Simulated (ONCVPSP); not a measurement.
**Pseudopotential generation for F: ONCV, PBE**

Task: generate the file, and judge it by its errors in other configurations, its logarithmic derivatives, its ghosts and its cutoff.

Method: ONCVPSP 4.0.1, PBE, scalar-relativistic.

## (1) The design

Typed settings, in words:

* element: fluorine (F, Z = 9)
* type: optimised norm-conserving Vanderbilt (ONCV)
* frozen core: [He]
* valence charge: 7
* reference configuration: 2s2 2p5
* partial waves: 2s: rc 0.60 bohr, ncon 4, nbas 9, qcut 13.4 1/bohr, 3 projectors, debl 1.3 Ha; 2p: rc 1.00 bohr, ncon 4, nbas 8, qcut 11.4 1/bohr, 2 projectors, debl 2.1 Ha; d scattering state at 0.45 Ha: rc 0.90 bohr, ncon 4, nbas 7, qcut 12.4 1/bohr, 3 projectors, debl 1.6 Ha
* local potential: polynomial inside 0.50 bohr (lpopt 5, dvloc0 0 Ha)
* core correction: not asked for

## (2) The generation run

F.dat reads:

```
# ATOM AND REFERENCE CONFIGURATION
# atsym  z   nc   nv     iexc    psfile
  F 9.00    1    2        4      upf
#
#   n    l    f
    1    0    2.00
    2    0    2.00
    2    1    5.00
#
# PSEUDOPOTENTIAL AND OPTIMIZATION
# lmax
    2
#
#   l,   rc,      ep,       ncon, nbas, qcut
    0    0.60    0.00    4    9   13.40
    1    1.00    0.00    4    8   11.40
    2    0.90    0.45    4    7   12.40
#
# LOCAL POTENTIAL
# lloc, lpopt,  rc(5),   dvloc0
    4    5    0.50    0.00
#
# VANDERBILT-KLEINMAN-BYLANDER PROJECTORs
# l, nproj, debl
    0    3    1.30
    1    2    2.10
    2    3    1.60
#
# MODEL CORE CHARGE
# icmod, fcfact, rcfact
    0    0.00    0.00
#
# LOG DERIVATIVE ANALYSIS
# epsh1, epsh2, depsh
   -3.00    5.00    0.02
#
# OUTPUT GRID
# rlmax, drl
    6.00    0.01
#
# TEST CONFIGURATIONS
# ncnf
    4
# nvcnf
#   n    l    f
    2
    2    0    2.00
    2    1    4.00
#
    2
    2    0    2.00
    2    1    3.00
#
    2
    2    0    2.00
    2    1    2.00
#
    2
    2    0    1.00
    2    1    6.00
#
```

Command:

```
$ oncvpsp.x < F.dat > F.out
```

Output in F.out (without the consistency checks and plot data):

```text
ONCVPSP  (Optimized Norm-Conservinng Vanderbilt PSeudopotential)
scalar-relativistic version 4.0.1

#   n    l    f        energy (Ha)
    1    0    2.00    -2.4378532E+01
    2    0    2.00    -1.0987895E+00
    2    1    5.00    -4.0834358E-01

Reference configufation results
  iterations    20
  all-electron total energy (Ha)   -9.97443626D+01

Begin loop to  construct optimized pseudo wave functions
and semi-local pseudopoentials for all angular momenta

   Wellstate for l =  0  n =  3
     eigenvalue =   0.2012
     asymptotic potential =   0.7012
     half-point radius =  5.2695

   Wellstate for l =  0  n =  4
     eigenvalue =   1.5012
     asymptotic potential =   2.0012
     half-point radius =  3.7407

Calculating optimized projector #   1

 for l=   0

    Fraction of norm inside rc  0.175054
    Optimizing pswf for qcut=  13.40 a_B^-1,  ecut=  89.84 Ha
    Residual kinetic energy error=  5.73D-05 Ha

    Energy error per electron        Cutoff
         Ha          eV             Ha
         0.01000     0.27211       41.19
         0.00100     0.02721       57.77
         0.00010     0.00272       73.34
         0.00001     0.00027      598.48

Calculating optimized projector #   2

 for l=   0

    Fraction of norm inside rc  0.017431
    Optimizing pswf for qcut=  13.40 a_B^-1,  ecut=  89.84 Ha
    Residual kinetic energy error=  4.79D-05 Ha

    Energy error per electron        Cutoff
         Ha          eV             Ha
         0.01000     0.27211       20.38
         0.00100     0.02721       41.29
         0.00010     0.00272       58.44
         0.00001     0.00027      279.45

Calculating optimized projector #   3

 for l=   0

    Fraction of norm inside rc  0.024511
    Optimizing pswf for qcut=  13.40 a_B^-1,  ecut=  89.84 Ha
    Residual kinetic energy error=  1.96D-04 Ha

    Energy error per electron        Cutoff
         Ha          eV             Ha
         0.01000     0.27211       25.93
         0.00100     0.02721       45.17
         0.00010     0.00272      114.32
         0.00001     0.00027      647.06

   Wellstate for l =  1  n =  3
     eigenvalue =   1.6917
     asymptotic potential =   2.1917
     half-point radius =  2.0939

Calculating optimized projector #   1

 for l=   1

    Fraction of norm inside rc  0.528910
    Optimizing pswf for qcut=  11.40 a_B^-1,  ecut=  65.02 Ha
    Residual kinetic energy error=  6.59D-05 Ha

    Energy error per electron        Cutoff
         Ha          eV             Ha
         0.01000     0.27211       41.62
         0.00100     0.02721       53.15
         0.00010     0.00272       63.19
         0.00001     0.00027      182.69

Calculating optimized projector #   2

 for l=   1

    Fraction of norm inside rc  0.155477
    Optimizing pswf for qcut=  11.40 a_B^-1,  ecut=  65.02 Ha
    Residual kinetic energy error=  1.05D-04 Ha

    Energy error per electron        Cutoff
         Ha          eV             Ha
         0.01000     0.27211       42.02
         0.00100     0.02721       54.93
         0.00010     0.00272       65.29
         0.00001     0.00027      129.42

   Wellstate for l =  2  n =  3
     eigenvalue =   0.4500
     asymptotic potential =   0.9500
     half-point radius =  5.7903

   Wellstate for l =  2  n =  4
     eigenvalue =   2.0500
     asymptotic potential =   2.5500
     half-point radius =  3.3996

   Wellstate for l =  2  n =  5
     eigenvalue =   3.6500
     asymptotic potential =   4.1500
     half-point radius =  3.3267

Calculating optimized projector #   1

 for l=   2

    Fraction of norm inside rc  0.001098
    Optimizing pswf for qcut=  12.42 a_B^-1,  ecut=  77.13 Ha
    Residual kinetic energy error=  4.35D-08 Ha

    Energy error per electron        Cutoff
         Ha          eV             Ha
         0.01000     0.27211        1.79
         0.00100     0.02721        7.12
         0.00010     0.00272       19.72
         0.00001     0.00027       37.83

Calculating optimized projector #   2

 for l=   2

    Fraction of norm inside rc  0.024402
    Optimizing pswf for qcut=  12.42 a_B^-1,  ecut=  77.13 Ha
    Residual kinetic energy error=  1.64D-06 Ha

    Energy error per electron        Cutoff
         Ha          eV             Ha
         0.01000     0.27211       13.27
         0.00100     0.02721       29.51
         0.00010     0.00272       48.89
         0.00001     0.00027       65.96

Calculating optimized projector #   3

 for l=   2

    Fraction of norm inside rc  0.041507
    Optimizing pswf for qcut=  12.42 a_B^-1,  ecut=  77.13 Ha
    Residual kinetic energy error=  5.87D-06 Ha

    Energy error per electron        Cutoff
         Ha          eV             Ha
         0.01000     0.27211       19.64
         0.00100     0.02721       37.95
         0.00010     0.00272       57.39
         0.00001     0.00027       73.89

Construct Vanderbilt / Kleinmman-Bylander projectors

B matrix Hermiticity error, ll=   0
   1   2    4.7149E-05
   1   3   -1.1815E-04
   2   3    1.9644E-05

  Orthonormal projector coefficients -5.7814E+02  4.6843E+01  1.2043E+01

B matrix Hermiticity error, ll=   1
   1   2    1.6705E-04

  Orthonormal projector coefficients -4.3504E+00 -2.4775E+00

B matrix Hermiticity error, ll=   2
   1   2    1.7117E-06
   1   3   -5.3515E-06
   2   3    1.4852E-05

  Orthonormal projector coefficients -2.7806E+02 -4.2663E+00 -1.0940E+00

Pseudoatom total energy  -24.031996

Diagnostic tests using Vanderbilt-Kleinman-Bylander pseudopotentials
  1 or more projectors used as specified by nproj input data

   l    rcore       rmatch      e in        delta e   norm test  slope test

   0   0.6031116   0.6214234  -1.0987895  -0.0000108   1.0000641   1.0000276
   0   0.6031116   0.6214234   0.2012105   0.0000949   1.0003210   1.0003210
   0   0.6031116   0.6214234   1.5012105   0.0001296   1.0003593   1.0003593

   1   1.0028271   1.0332751  -0.4083436  -0.0000110   1.0000519   1.0000714
   1   1.0028271   1.0332751   1.6916564  -0.0000068   1.0001888   1.0001888

   2   0.9004558   0.9277956   0.4500000   0.0001231   1.0000953   1.0000953
   2   0.9004558   0.9277956   2.0500000   0.0000962   1.0001409   1.0001409
   2   0.9004558   0.9277956   3.6500000   0.0000439   1.0002025   1.0002025

 Testing for bound ghosts
   n   l    E NL Schr. Eq   E Basis Diag.   E Cutoff

       0                      -22.000820   1223.15  WARNING - GHOST(-)
   1   0       -1.098800       -0.833286   1223.15

   2   1       -0.408355       -0.380909    299.94

       2                     -101.528449    420.23  WARNING - GHOST(-)

 Testing for highly-localized positive-energy ghosts
       l    <radius>/rc     E Basis Diag.   E Cutoff

       0        0.630114      116.784536   1223.15  WARNING - GHOST(+)

       0        0.395590      243.293881   1223.15  WARNING - GHOST(+)

       0        0.488976      409.950760   1223.15  WARNING - GHOST(+)

       0        0.818895      653.813771   1223.15  WARNING - GHOST(+)

Test configuration 0

   n   l     f        eae           eps        diff
   1   0  2.0000  -24.37853201
   2   0  2.0000   -1.09878951   -1.09880030   -1.08D-05
   2   1  5.0000   -0.40834358   -0.40835460   -1.10D-05

    Total energies and differences
      AE_ref= -9.97443626D+01  AE_tst= -9.97443626D+01  dif=  0.00D+00
      PS_ref= -2.40319960D+01  PS_tst= -2.40319960D+01  dif=  1.24D-13
      PSP excitation error= -1.24D-13

Test configuration 1

   n   l     f        eae           eps        diff
   1   0  2.0000  -25.14104769
   2   0  2.0000   -1.74146106   -1.74169965   -2.39D-04
   2   1  4.0000   -1.04032161   -1.03965941    6.62D-04

    Total energies and differences
      AE_ref= -9.97443626D+01  AE_tst= -9.90317940D+01  dif=  7.13D-01
      PS_ref= -2.40319960D+01  PS_tst= -2.33196021D+01  dif=  7.12D-01
      PSP excitation error=  1.75D-04

Test configuration 2

   n   l     f        eae           eps        diff
   1   0  2.0000  -26.10145694
   2   0  2.0000   -2.49865894   -2.49833263    3.26D-04
   2   1  3.0000   -1.80083139   -1.79732313    3.51D-03

    Total energies and differences
      AE_ref= -9.97443626D+01  AE_tst= -9.76211871D+01  dif=  2.12D+00
      PS_ref= -2.40319960D+01  PS_tst= -2.19107448D+01  dif=  2.12D+00
      PSP excitation error=  1.92D-03

Test configuration 3

   n   l     f        eae           eps        diff
   1   0  2.0000  -27.24451375
   2   0  2.0000   -3.35182559   -3.34866086    3.16D-03
   2   1  2.0000   -2.67390524   -2.66275160    1.12D-02

    Total energies and differences
      AE_ref= -9.97443626D+01  AE_tst= -9.53928083D+01  dif=  4.35D+00
      PS_ref= -2.40319960D+01  PS_tst= -1.96890593D+01  dif=  4.34D+00
      PSP excitation error=  8.62D-03

Test configuration 4

   n   l     f        eae           eps        diff
   1   0  2.0000  -24.40167746
   2   0  1.0000   -1.11640207   -1.11588691    5.15D-04
   2   1  6.0000   -0.42409330   -0.42446604   -3.73D-04

    Total energies and differences
      AE_ref= -9.97443626D+01  AE_tst= -9.90529817D+01  dif=  6.91D-01
      PS_ref= -2.40319960D+01  PS_tst= -2.33410522D+01  dif=  6.91D-01
      PSP excitation error=  4.37D-04
```

Wall time 3.6 s (1 thread, shared host).

Partial waves on a coarse radial grid (AE all-electron, PS pseudo):

```
r (bohr)   2p AE   2p PS
   0.050  0.0429  0.0189
   0.100  0.1388  0.0739
   0.150  0.2551  0.1595
   0.200  0.3737  0.2673
   0.250  0.4849  0.3877
   0.300  0.5836  0.5101
   0.350  0.6681  0.6252
   0.400  0.7380  0.7255
   0.450  0.7943  0.8069
   0.500  0.8374  0.8671
   0.550  0.8688  0.9069
   0.600  0.8898  0.9284
   0.650  0.9017  0.9349
   0.700  0.9059  0.9305
   0.750  0.9038  0.9192
   0.800  0.8964  0.9042
   0.850  0.8847  0.8876
   0.900  0.8695  0.8702
   0.950  0.8517  0.8517
   1.000  0.8317  0.8317
   1.050  0.8102  0.8101
   1.100  0.7875  0.7874
   1.150  0.7640  0.7640
   1.200  0.7400  0.7400
   1.250  0.7158  0.7158
   1.300  0.6916  0.6915
```

## (3) Transferability, from the output's test configurations

Excitation and ionisation energies from 2s2 2p5, with the error of the potential.

```tsv
valence configuration	charge	ΔE all-electron (eV)	error AE − PS (meV)
2s2 2p4	+1	19.390	+4.8
2s2 2p3	+2	57.774	+52
2s2 2p2	+3	118.412	+235
2s1 2p6	0	18.813	+12
```

## (4) Logarithmic derivatives

Taken from the files of the generation run. The phase is arctan(r·R′/R) of the radial function R, unwrapped, with energies in Ha. A pole is an energy at which the radial function vanishes at the test radius. The pseudo phase is shifted by a multiple of π to meet the all-electron one at the reference energy. Levels narrower than the energy grid can be missing from the poles. The last column is the largest difference on the grid between −0.5 and +0.5 Ha.

| channel | radius (bohr) | reference (Ha) | poles AE | poles PS | window around the reference with phases within 0.05 rad (Ha) | largest difference near zero (rad) |
| --- | --- | --- | --- | --- | --- | --- |
| s | 0.61 | -1.10 | none | none | the whole range | 0.000 |
| p | 1.01 | -0.41 | 2.07 | 2.07 | the whole range | 0.000 |
| d | 0.91 | 0.45 | none | none | the whole range | 0.000 |

Phases (rad) along the scan:

```
E (Ha)    s AE    s PS    p AE    p PS
 -2.98   0.001   0.001   0.688   0.688
 -2.54  -0.093  -0.093   0.510   0.509
 -2.10  -0.189  -0.189   0.255   0.255
 -1.66  -0.283  -0.283  -0.084  -0.084
 -1.22  -0.376  -0.375  -0.458  -0.458
 -0.78  -0.464  -0.464  -0.782  -0.782
 -0.34  -0.548  -0.548  -1.022  -1.022
  0.10  -0.626  -0.626  -1.192  -1.192
  0.54  -0.699  -0.699  -1.315  -1.315
  0.98  -0.766  -0.766  -1.408  -1.408
  1.42  -0.827  -0.827  -1.482  -1.482
  1.86  -0.884  -0.884  -1.544  -1.544
  2.30  -0.935  -0.935  -1.599  -1.599
  2.74  -0.982  -0.982  -1.650  -1.650
  3.18  -1.024  -1.024  -1.699  -1.699
  3.62  -1.063  -1.063  -1.748  -1.748
  4.06  -1.099  -1.099  -1.802  -1.802
  4.50  -1.132  -1.132  -1.861  -1.861
  4.94  -1.162  -1.162  -1.931  -1.931
```

## (5) Plane-wave cutoff and ghosts

Read off the output, the cutoffs (Ha) at which the residual kinetic energy of the hardest occupied pseudo-wave falls to 1 and 0.1 mHa per electron: 58 Ha and 73 Ha.

The program's own ghost test: GHOST(-) flagged for s at -598.7 eV, d at -2762.7 eV; GHOST(+) flagged for s at 3177.9 eV, s at 6620.4 eV, s at 11155.3 eV, s at 17791.2 eV.

Cutoff (Ha) at which the first wave of each channel reaches a given error (Ha per electron):

```
  error      s      p     d
1.0e-02   41.2   41.6   1.8
3.2e-03   50.0   47.8   3.6
1.0e-03   57.8   53.1   7.1
3.2e-04   65.2   58.0  12.5
1.0e-04   73.3   63.2  19.7
3.2e-05  279.1   89.4  28.6
1.0e-05  598.5  182.7  37.8
```

## (6) Summary of results

```
                                                quantity                                                     value
  cutoffs for 1 and 0.1 mHa per electron, occupied waves                                           58 Ha and 73 Ha
                                            bound ghosts                         s at -598.67 eV, d at -2762.73 eV
                                          GHOST(+) flags  s at 3178 eV, s at 6620 eV, s at 11155 eV, s at 17791 eV
                            largest test error (AE − PS)                                     +235 meV, for 2s2 2p2
largest phase difference near zero energy, channels read                                                 0.000 rad
```

A bound ghost (s, d) makes it unfit for use: electrons can fall into a state that the atom doesn't have. By total energies transferability is fair for so large an energy: the largest error is 235 meV on 118.4 eV, for 2s2 2p2. That test lies far up in energy; among those under 40 eV, nearer to bonding, the largest error is 12 meV. By its cutoff, 58 Ha for the looser tolerance, it is hard. Near zero energy the phases of the channels with partial waves agree within 0.001 rad. The program also flags highly localised states, GHOST(+) (s). These are tests on the free atom; a crystal test is still owed.
